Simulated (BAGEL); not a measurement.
# CH5BO2 (SMILES COBO) at RI-MP2/cc-pVDZ (density fitting with qzvpp-jkfit)

What is the energy change on altering one bond length of CH5BO2 at RI-MP2/cc-pVDZ (density fitting with qzvpp-jkfit)? 

The results are computed with BAGEL 1.2.2.

2 further runs of the same task are left out: 2 set aside as unsound or not needed.

## 1. The structure to begin with

CH5BO2 has 9 atoms, charge 0, and is taken as a singlet. SMILES: `COBO`. The coordinates come from a PBE0-D4/def2-TZVP relaxation. This is one conformer, not always the lowest.

Bond lengths: C1–O2 1.410 Å, O2–B3 1.356 Å, B3–O4 1.356 Å, C1–H5 1.094 Å, C1–H6 1.092 Å, C1–H7 1.092 Å, B3–H8 1.199 Å, O4–H9 0.962 Å. Some angles: C1–O2–B3 121.7°, O2–B3–O4 119.6°, O2–C1–H5 111.5°, O2–C1–H6 109.2°, O2–C1–H7 109.3°, O2–B3–H8 121.8°, O4–B3–H8 118.6°, B3–O4–H9 112.1°, H5–C1–H6 109.1°, H5–C1–H7 109.0°.

## 2. A single-point energy at RI-MP2/cc-pVDZ (density fitting with qzvpp-jkfit)

input.json

```json
{ "bagel": [

{
  "title": "molecule",
  "basis": "cc-pvdz.json",
  "df_basis": "qzvpp-jkfit",
  "angstrom": "true",
  "geometry": [
    { "atom": "C", "xyz": [    0.281800,    0.801900,   -1.057400 ] },
    { "atom": "O", "xyz": [   -0.113500,    0.454800,    0.251000 ] },
    { "atom": "B", "xyz": [   -0.134900,   -0.834100,    0.671600 ] },
    { "atom": "O", "xyz": [   -0.524600,   -1.118500,    1.938500 ] },
    { "atom": "H", "xyz": [    0.568100,   -0.079800,   -1.637600 ] },
    { "atom": "H", "xyz": [    1.131400,    1.486400,   -1.006200 ] },
    { "atom": "H", "xyz": [   -0.544800,    1.307500,   -1.561700 ] },
    { "atom": "H", "xyz": [    0.183900,   -1.738400,   -0.047600 ] },
    { "atom": "H", "xyz": [   -0.758900,   -0.326300,    2.432200 ] }
  ]
},
{ "title": "hf" },
{ "title": "mp2", "ncore": 4 }

]}
```

The basis set cc-pVDZ is read from a file made from the Basis Set Exchange's data (not shown).

Started as:

```bash
$ BAGEL_NUM_THREADS=1 BAGEL input.json > input.out
```

The log of the run:

```text
* using 1 threads per process

  ===============================================================
  ===============================================================

  *** Geometry ***

  { "atom" : "C", "xyz" : [      0.532525,      1.515371,     -1.998196 ] },
  { "atom" : "O", "xyz" : [     -0.214484,      0.859447,      0.474321 ] },
  { "atom" : "B", "xyz" : [     -0.254924,     -1.576221,      1.269140 ] },
  { "atom" : "O", "xyz" : [     -0.991350,     -2.113659,      3.663234 ] },
  { "atom" : "H", "xyz" : [      1.073553,     -0.150800,     -3.094616 ] },
  { "atom" : "H", "xyz" : [      2.138036,      2.808889,     -1.901442 ] },
  { "atom" : "H", "xyz" : [     -1.029523,      2.470817,     -2.951185 ] },
  { "atom" : "H", "xyz" : [      0.347521,     -3.285100,     -0.089951 ] },
  { "atom" : "H", "xyz" : [     -1.434113,     -0.616618,      4.596192 ] },

  Number of auxiliary basis functions:      394

  Since a DF basis is specified, we compute 2- and 3-index integrals:
    o Being stored without compression. Storage requirement is 0.021 GB

  Number of basis functions:       81
  Number of electrons      :       32

    * METHOD: MOLECULE                             0.16

  *** RHF ***

  === Nuclear Repulsion ===
   115.4389504612

      * DIIS with orbital gradients will be used.

  === RHF iteration (cc-pvdz.json) ===
      0       -215.04754026          0.01800046           0.04
      1       -215.22122117          0.01159639           0.04
      2       -215.29401921          0.00151624           0.04
      3       -215.29560142          0.00033678           0.04
      4       -215.29565641          0.00008441           0.04
      5       -215.29566057          0.00002845           0.04
      6       -215.29566105          0.00000983           0.04
      7       -215.29566113          0.00000226           0.04
      8       -215.29566114          0.00000082           0.04
      9       -215.29566114          0.00000021           0.04
     10       -215.29566114          0.00000010           0.04
     11       -215.29566114          0.00000002           0.04
     12       -215.29566114          0.00000001           0.04
    * SCF iteration converged.

    * Permanent dipole moment:
           (   -0.088778,    -0.587896,     0.438511) a.u.

    * METHOD: HF                                   0.61

  *** RHF ***

  === Nuclear Repulsion ===
   115.4389504612

      * DIIS with orbital gradients will be used.

  === RHF iteration (cc-pvdz.json) ===
      0       -215.29566114          0.00000001           0.04
    * SCF iteration converged.

    * Permanent dipole moment:
           (   -0.088778,    -0.587896,     0.438511) a.u.

  === DF-MP2 calculation ===

    * freezing 4 orbitals
    * 3-index integral transformation done
    * assembly done

      MP2 correlation energy:   -0.5990046017      0.04

      MP2 total energy:       -215.8946657392

    * METHOD: MP2                                  0.13

  ===============================================================
```

Wall time 1 s (1 thread of Arm Neoverse V1, shared host); peak memory 0.092 GiB.

## 3. The distorted shape, same level

input.json

```json
{ "bagel": [

{
  "title": "molecule",
  "basis": "cc-pvdz.json",
  "df_basis": "qzvpp-jkfit",
  "angstrom": true,
  "geometry": [
    { "atom": "C", "xyz": [    0.405793,    0.726058,   -0.981753 ] },
    { "atom": "O", "xyz": [    0.010493,    0.378958,    0.326647 ] },
    { "atom": "B", "xyz": [   -0.010907,   -0.909942,    0.747247 ] },
    { "atom": "O", "xyz": [   -0.400607,   -1.194342,    2.014147 ] },
    { "atom": "H", "xyz": [    0.692093,   -0.155642,   -1.561953 ] },
    { "atom": "H", "xyz": [    1.255393,    1.410558,   -0.930553 ] },
    { "atom": "H", "xyz": [   -0.544800,    1.307500,   -1.561700 ] },
    { "atom": "H", "xyz": [    0.307893,   -1.814242,    0.028047 ] },
    { "atom": "H", "xyz": [   -0.634907,   -0.402142,    2.507847 ] }
  ]
},
{
  "title": "hf"
},
{
  "title": "mp2",
  "ncore": 4
}

]}
```

The basis set cc-pVDZ is read from a file made from the Basis Set Exchange's data (not shown).

Started as:

```bash
$ BAGEL_NUM_THREADS=1 BAGEL input.json > input.out
```

The log of the run:

```text
* using 1 threads per process

  ===============================================================
  ===============================================================

  *** Geometry ***

  { "atom" : "C", "xyz" : [      0.766838,      1.372051,     -1.855244 ] },
  { "atom" : "O", "xyz" : [      0.019829,      0.716127,      0.617273 ] },
  { "atom" : "B", "xyz" : [     -0.020611,     -1.719541,      1.412092 ] },
  { "atom" : "O", "xyz" : [     -0.757038,     -2.256979,      3.806186 ] },
  { "atom" : "H", "xyz" : [      1.307866,     -0.294121,     -2.951663 ] },
  { "atom" : "H", "xyz" : [      2.372349,      2.665568,     -1.758490 ] },
  { "atom" : "H", "xyz" : [     -1.029523,      2.470817,     -2.951185 ] },
  { "atom" : "H", "xyz" : [      0.581833,     -3.428421,      0.053001 ] },
  { "atom" : "H", "xyz" : [     -1.199800,     -0.759938,      4.739144 ] },

  Number of auxiliary basis functions:      394

  Since a DF basis is specified, we compute 2- and 3-index integrals:
    o Being stored without compression. Storage requirement is 0.021 GB

  Number of basis functions:       81
  Number of electrons      :       32

    * METHOD: MOLECULE                             0.16

  *** RHF ***

  === Nuclear Repulsion ===
   114.8319056044

      * DIIS with orbital gradients will be used.

  === RHF iteration (cc-pvdz.json) ===
      0       -215.03195624          0.01792645           0.04
      1       -215.20586789          0.01167359           0.03
      2       -215.28034301          0.00151295           0.04
      3       -215.28195665          0.00033210           0.04
      4       -215.28201261          0.00008963           0.04
      5       -215.28201747          0.00002986           0.04
      6       -215.28201804          0.00001012           0.04
      7       -215.28201813          0.00000234           0.04
      8       -215.28201813          0.00000086           0.04
      9       -215.28201813          0.00000019           0.04
     10       -215.28201813          0.00000009           0.04
     11       -215.28201813          0.00000002           0.04
     12       -215.28201813          0.00000001           0.04
    * SCF iteration converged.

    * Permanent dipole moment:
           (   -0.133899,    -0.544310,     0.389347) a.u.

    * METHOD: HF                                   0.59

  *** RHF ***

  === Nuclear Repulsion ===
   114.8319056044

      * DIIS with orbital gradients will be used.

  === RHF iteration (cc-pvdz.json) ===
      0       -215.28201813          0.00000001           0.04
    * SCF iteration converged.

    * Permanent dipole moment:
           (   -0.133899,    -0.544311,     0.389347) a.u.

  === DF-MP2 calculation ===

    * freezing 4 orbitals
    * 3-index integral transformation done
    * assembly done

      MP2 correlation energy:   -0.6014768901      0.03

      MP2 total energy:       -215.8834950201

    * METHOD: MP2                                  0.12

  ===============================================================
```

Run time: 1 s. Hardware: 1 thread of Arm Neoverse V1, shared host; peak memory 0.092 GiB.

## 4. Outcome

Level: RI-MP2/cc-pVDZ (density fitting with qzvpp-jkfit), 4 core orbitals frozen.

| quantity | value |
| --- | --- |
| first shape: total energy | -215.89467 Eh |
| first shape: correlation energy (4 core orbitals frozen) | -599.0 mEh |
| distorted shape: total energy | -215.88350 Eh |
| distorted shape: correlation energy (4 core orbitals frozen) | -601.5 mEh |
| energy change with the C1–H7 bond stretched from 1.092 to 1.256 Å | 0.304 eV |

What this shows: With the C1–H7 bond stretched from 1.092 to 1.256 Å the energy rises by 0.30 eV (29.3 kJ/mol). The first shape isn't relaxed at this level, so the change isn't measured from a minimum.
